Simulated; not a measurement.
# ErSbRh3: properties of a relaxed candidate, part 2 of 2

Aim: for this structure of ErSbRh3, compute bands, density of states and charges.

DFT PBE, scalar-relativistic, plane waves, PAW; 4f electrons in the core of a trivalent norm-conserving potential. Earlier steps stand in the parts before.

## (4) Variant: symmetry.detect false, mp_grid.shift [0.5, 0.5, 0.5], ecutwfc left out

Input file input.yaml:

```yaml
crystal:
  lattice:
    - [5.1987105679, 0.0, 0.0]
    - [0.0, 5.1987105679, 0.0]
    - [0.0, 0.0, 4.9492141668]
  atoms:
    - { symbol: Er, position: [0.0, 0.0, 0.0] }
    - { symbol: Sb, position: [0.5, 0.5, 0.0] }
    - { symbol: Rh, position: [0.0, 0.5, 0.0] }
    - { symbol: Rh, position: [0.5, 0.0, 0.0] }
    - { symbol: Rh, position: [0.0, 0.0, 0.5] }
  symmetry: { detect: false }
kpoints:
  mp_grid: { grid: [8, 8, 8], shift: [0.5, 0.5, 0.5] }
hamiltonian:
  xc: pbe
  pseudopotentials:
    kind: paw
    paw: { Er: "pseudopotentials/pbe/nc/lanthanide_3plus/Er.nc.paw" }
scf:
  occupations: { method: gaussian, width: 0.1 }
output:
  forces: true
  eigenvalues: true
  stress: true
```

On the command line:

```console
$ dft run input.yaml --threads 1 --pin off --max-ram 2560MiB --backend cpu --events-out ev --progress --plain --runs-dir out
```

The log of the run:

```text
Warning: RAYON_NUM_THREADS=1 ignored (pool sized by the plan → 1); use --threads N
Er: read from a norm-conserving record beside PAW files; such a site has no one-centre terms, and under a hybrid no exact exchange with its core (scaled_semilocal), whatever hamiltonian.pseudopotentials.frozen_core_exchange says
Engine: dft, aarch64-unknown-linux-gnu
Pseudopotentials: kind: paw
Pseudopotential: Er, nc, valence charge 11, recommended cutoff 761.918815 eV (normal), <dir>
Pseudopotential: Sb, paw, valence charge 15, recommended cutoff 420 eV (normal), Sb.paw
Pseudopotential: Rh, paw, valence charge 17, recommended cutoff 420 eV (normal), Rh.paw
Functional definition: PBE
  parameter kappa = 0.804
  parameter beta = 0.06672455060314922
  exchange = pbe_x(kappa = kappa, mu = beta*pi^2/3)
  correlation = pbe_c(beta = beta)
Crystal: 5 atoms, lattice volume = 133.760 Å³
Basis set: ecut = 761.918815 eV, 6395 PW (Γ), exchange–correlation on 96×96×90 points (8 copies of the dense FFT grid, shifted against one another)
Bands: 47, of which v1, the nominal top of the filled ones, is band 39 counted from 1 (38 counted from 0)
Symmetry: 1 space group operations
k-points: 256 of 512 (time reversal used)
Non-local potential: Er, projectors of the file, l = 0: 2, l = 1: 2, l = 2: 2, l = 3: 1
Non-local potential: Sb, projectors of the file, l = 0: 2, l = 1: 2, l = 2: 2, l = 3: 2
Non-local potential: Rh, projectors of the file, l = 0: 3, l = 1: 2, l = 2: 2, l = 3: 1
PAW form: soft (Blöchl's): semilocal exchange-correlation on the pseudo side does not see the compensation charge
PAW one-centre angular grid: Sb, 590 points (default); XC on 64 Gauss nodes
PAW one-centre angular grid: Rh, 590 points (default); XC on 64 Gauss nodes
Initial density: superposition of atomic densities (chi_scale 0.1, normalization cell, long waves kept (reshape's long-wave potential 0.00 eV rms))
Initial wavefunctions: pseudopotential atomic-orbital guess
Functional: x = pbe(κ = 0.804, μ = 0.2195149727645171), c = pbe(β = 0.06672455060314922)
SCF iter   1: F=—  HF=-26922.393172 eV  |F-HF|=—  |Δ(HF+E_count)|=         —  Δρ=9.45e-2  dr2=2.23e1  ethr=3.10e-3  ⟨swp⟩=6.1  Hψ=43647  notcnv=0
preconditioner: auto → LDOS  [metal: Δε(μ)=0.015 eV  Ē_g=4.548 eV  σ=0.100 eV  W_gap=0.08  n_scr=30 (ndim 8)  ℏωp=19.0 eV  f_vac=0.106  D(μ)=4.00/eV (n_scr^D=26)  β→1.0]
SCF iter   2: F=—  HF=-26920.992044 eV  |F-HF|=—  |Δ(HF+E_count)|=    1.40e0  Δρ=1.03e-1  dr2=1.50e1  ethr=3.10e-3  ⟨swp⟩=4.2  Hψ=31348  notcnv=0  defer=572
SCF iter   3: F=—  HF=-26918.373608 eV  |F-HF|=—  |Δ(HF+E_count)|=    2.62e0  Δρ=1.09e-2  dr2=1.95e-1  ethr=3.10e-3  ⟨swp⟩=3.3  Hψ=26445  notcnv=0  defer=520
SCF iter   4: F=—  HF=-26918.331660 eV  |F-HF|=—  |Δ(HF+E_count)|=   4.19e-2  Δρ=4.86e-3  dr2=5.24e-2  ethr=2.54e-4  ⟨swp⟩=2.8  Hψ=18496  notcnv=0  defer=528
SCF iter   5: F=—  HF=-26918.327864 eV  |F-HF|=—  |Δ(HF+E_count)|=   3.80e-3  Δρ=2.49e-3  dr2=1.19e-2  ethr=6.80e-5  ⟨swp⟩=2.0  Hψ=15931  notcnv=0  defer=528
SCF iter   6: F=—  HF=-26918.326802 eV  |F-HF|=—  |Δ(HF+E_count)|=   1.06e-3  Δρ=6.24e-4  dr2=8.96e-4  ethr=1.55e-5  ⟨swp⟩=1.9  Hψ=12909  notcnv=0  defer=528
SCF iter   7: F=—  HF=-26918.326663 eV  |F-HF|=—  |Δ(HF+E_count)|=   1.39e-4  Δρ=9.74e-5  dr2=1.37e-5  ethr=1.16e-6  ⟨swp⟩=2.0  Hψ=14918  notcnv=0  defer=528
SCF iter   8: F=—  HF=-26918.326822 eV  |F-HF|=—  |Δ(HF+E_count)|=   1.60e-4  Δρ=2.81e-5  dr2=9.16e-7  ethr=1.78e-8  ⟨swp⟩=2.0  Hψ=19056  notcnv=0  defer=528
SCF iter   9: F=-26918.326822 eV  HF=-26918.326822 eV  |F-HF|=1.11e-8  |Δ(HF+E_count)|=   2.34e-7  Δρ=6.30e-6  dr2=6.58e-8  ethr=1.30e-10  ⟨swp⟩=14.0  Hψ=64726  notcnv=0
SCF 1 converged in 9 iterations: F = -26918.326822 eV  dr2 = 6.58e-8
SCF converged after 9 iterations
Free energy (F): -26918.326822 eV
Harris-Foulkes:  -26918.326822 eV  (|F-HF|=1.11e-8)
Internal energy: -26918.305450 eV  (E = F + TS)
E sigma→0 (E₀):  -26918.316136 eV
Entropy (-TS):   -0.021372 eV (-4.274 meV/atom)
Fermi energy:    9.564998 eV
--- Per-component energies (eV) ---
  E_band       = -1144.601547
  E_kinetic    = 2248.282612
  E_local      = -10939.475269  (includes V_loc(G=0)·N_el)
  E_nonlocal   = 1440.091977
  E_hartree    = 4283.976459
  E_xc         = -1114.904036
  E_vxc        = -1135.406057  (∫ρ·V_xc dr)
  E_paw        = -15347.386544  (= ΣΔE_a)
  E_vpaw       = -1326.043001  (= ΣTr[D̂ρ^β])
  E_aug_tail   = 0.000114  (compensation charges beyond the density's cutoff)
  E_ewald      = -7488.890763
  E_smearing   = -0.021372  (= −TS)
  E_closure    = 0.000000  (closes the sum)
  Σ components = -26918.326822   (vs F -26918.326822, Δ=0.00e0)
--- Forces (eV/Å), atoms counted from 1 ---
  atom   1  Er     0.00000013     0.00000003     0.00000008
  atom   2  Sb    -0.00000001    -0.00000002    -0.00000001
  atom   3  Rh     0.00000000    -0.00000000    -0.00000004
  atom   4  Rh     0.00000002     0.00000001    -0.00000002
  atom   5  Rh     0.00000001    -0.00000000     0.00000001
  max |Σ_I F_I| component: 1.51e-7 eV/Å
--- Stress (GPa, compression-positive) ---
       -0.076962       0.000000       0.000000
        0.000000      -0.076964      -0.000000
        0.000000      -0.000000       0.026699
  P = ⅓ Tr σ = -0.0424 GPa (-0.424 kbar)
--- Band table (eV; the first three rows and the last of 256) ---
  k-point 0: bands = ["-67.8578", "-67.8568", "-67.2055", "-39.8662", "-36.0294", "-36.0289", "-35.8604", "-35.8594", "-35.6115", "-35.6085", "-35.4968", "-35.0576", "-35.0576", "-19.4546", "-19.3771", "-19.3771", "-19.3073", "-19.2385", "-13.8856", "-13.8855", "-13.8600", "-0.3046", "6.1607", "6.2260", "6.7373", "6.7519", "6.8091", "6.9250", "7.6527", "7.8459", "7.9611", "8.2126", "8.2846", "8.3541", "8.7319", "9.0806", "9.1579", "9.3085", "9.3223", "9.3639", "10.9083", "11.1991", "13.3067", "14.4459", "14.5692", "15.0271", "15.4850"]
  k-point 1: bands = ["-67.8578", "-67.8568", "-67.2054", "-39.8741", "-36.0294", "-36.0289", "-35.8603", "-35.8594", "-35.6111", "-35.6085", "-35.4825", "-35.0577", "-35.0577", "-19.4544", "-19.3771", "-19.3771", "-19.3073", "-19.2385", "-13.9148", "-13.8874", "-13.8874", "-0.2822", "6.1934", "6.3366", "6.8217", "6.8741", "6.8927", "7.2805", "7.6636", "7.7606", "7.9528", "8.2653", "8.3227", "8.3942", "8.7409", "8.9719", "9.0336", "9.2327", "9.3026", "9.3247", "10.9332", "11.1387", "13.1317", "14.0907", "14.1056", "14.9586", "15.4492"]
  k-point 2: bands = ["-67.8578", "-67.8568", "-67.2053", "-39.8851", "-36.0294", "-36.0289", "-35.8603", "-35.8594", "-35.6107", "-35.6085", "-35.4622", "-35.0577", "-35.0577", "-19.4543", "-19.3772", "-19.3772", "-19.3073", "-19.2385", "-13.9914", "-13.8900", "-13.8899", "-0.2501", "6.2197", "6.4587", "6.8393", "7.0928", "7.1292", "7.4474", "7.6703", "7.9155", "8.1425", "8.3302", "8.3522", "8.5067", "8.7611", "8.8806", "8.9017", "9.0472", "9.2725", "9.2883", "10.9894", "11.0416", "12.7614", "13.6218", "13.7061", "14.4423", "15.4032"]
  k-point 255: bands = ["-67.8573", "-67.8571", "-67.2055", "-39.8777", "-36.0328", "-36.0285", "-35.8605", "-35.8386", "-35.6102", "-35.6093", "-35.4973", "-35.0577", "-35.0576", "-19.4506", "-19.3771", "-19.3760", "-19.2940", "-19.2374", "-13.9829", "-13.8878", "-13.8628", "0.1643", "5.0530", "6.0293", "6.5350", "6.8360", "6.9554", "6.9576", "7.6831", "7.9342", "8.0943", "8.2354", "8.2636", "8.3875", "8.4866", "9.1771", "9.2553", "9.2789", "9.8709", "10.7116", "11.2991", "11.6957", "12.7063", "13.7249", "14.1040", "14.6032", "14.9401"]
```

Run time: 6.5 min. Hardware: 1 thread of Arm Neoverse V1, shared host; peak memory 2.3 GiB.

```csv
run,ending,energy change,pressure (GPa),gap (eV),force (eV/Å),cycles,time
step 3,converged,0,0.0,0.00,0.00,9,3.2 min
variant,converged,-1.3 meV/atom,0.0,0.00,0.00,9,6.5 min
```

Changing the use of symmetry, k-point mesh and cutoff moves the energy by -1.3 meV/atom. More than one kind of setting changed, and this run alone doesn't tell their shares apart.

## (5) What came out

What follows sums up all 2 parts.

```
                 quantity                 value
                      gap          none (metal)
states at the Fermi level  4.00 per eV per cell
```

There is no gap at this level. Of the projected weight within 0.25 eV of the Fermi level, the largest part is Rh 4d (69 %) and Sb 5p (17 %). Spin-orbit coupling is left out, which matters for the bands of Er, Sb. The lanthanide's 4f electrons sit in the core of its potential, so it is trivalent by construction and shows no f bands or moments.

